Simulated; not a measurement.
**AgI: stress in a strained cell**

Aim: deform AgI (xy engineering shear strain of -1 %) and compute stress, forces and field gradients with LAPW, PAW and all-electron datasets made for the crystal.

Method: DFT PBE, scalar-relativistic.

1 further run of the same task is left out (it didn't finish). Runs told in other sessions of the task aren't counted.

## Step 1: The system as given

It takes space group Fm-3m (No. 225, cubic). The conventional cell has a = 6.067 Å, b = 6.067 Å, c = 6.067 Å, α = 90.00°, β = 90.00°, γ = 90.00°. Ag (site symmetry m-3m) is surrounded by 6 I at 3.03 Å. Around I (site symmetry m-3m) lie 6 Ag at 3.03 Å.

Structure file:

```
Ag I
1.0
     0.00000    3.03350    3.03350
     3.03350    0.00000    3.03350
     3.03350    3.03350    0.00000
Ag I
1 1
Direct
  0.00000 0.00000 0.00000
  0.50000 0.50000 0.50000
```

Atoms are numbered in the order of the input: Ag1, I2.

## Step 2: The deformed structure

Space group Fm-3m before, Immm after.

## Step 3: LAPW, all electrons

input.yaml

```yaml
crystal:
  lattice:
    - [-0.0151675, 3.0335, 3.0335]
    - [3.0335, -0.0151675, 3.0335]
    - [3.0183325, 3.0183325, 0.0]
  atoms:
    - { symbol: Ag, position: [0.0, 0.0, 0.0] }
    - { symbol: I, position: [0.5, 0.5, 0.5] }
kpoints:
  mp_grid: { grid: [8, 8, 8] }
scf:
  occupations: { method: fermi_dirac, width: 0.02 }
hamiltonian:
  xc: pbe
  pseudopotentials: { kind: all_electron, lapw: { basis_error: 0.00025 } }
output:
  forces: true
  stress: true
  eigenvalues: true
```

Started as:

```bash
> dft run input.yaml --threads 1 --pin off --max-ram 2048MiB --backend cpu --events-out ev --progress --plain --runs-dir out
```

## Step 4: PAW on the default files

input.yaml, as its differences from that of step 3:

```diff
@@ -14,3 +14,3 @@
   xc: pbe
-  pseudopotentials: { kind: all_electron, lapw: { basis_error: 0.00025 } }
+  pseudopotentials: { kind: paw }
 output:
@@ -19 +19,2 @@
   eigenvalues: true
+  efg: { contact_densities: true }
```

## Step 5: Datasets made for this crystal

input.yaml, as its differences from that of step 4:

```diff
@@ -14,3 +14,3 @@
   xc: pbe
-  pseudopotentials: { kind: paw }
+  pseudopotentials: { kind: all_electron, datasets: crystal }
 output:
```

(Steps that only read results are left out.)

Before running it: what results should come out? Wanted: pressure; largest shear or deviatoric stress.

**Answer**, as computed:

| quantity | value |
| --- | --- |
| pressure | LAPW 1.76, PAW 1.75, crystal datasets 1.76 GPa |
| largest shear or deviatoric stress (LAPW) | 0.10 GPa |

What this shows: The largest part of the stress beyond the pressure is 0.10 GPa in size, in the xy component; the atoms are carried along and not relaxed. No run of the undeformed cell stands beside it, so pressure and stress hold what the given cell had before the change, as far as its symmetry allows. PAW: stress within 0.01 GPa of LAPW. Crystal datasets: stress within 0.01 GPa of LAPW. Spin-orbit coupling is left out, though the cell holds I; in elements this heavy it can shift bands and gaps by tenths of an eV.

Run times: 3 timed runs behind this (inputs of 2 atoms) needed 8.7 to 40 s of wall time each, on one thread of Arm Neoverse V1. The hosts were shared, and the program was a development build.
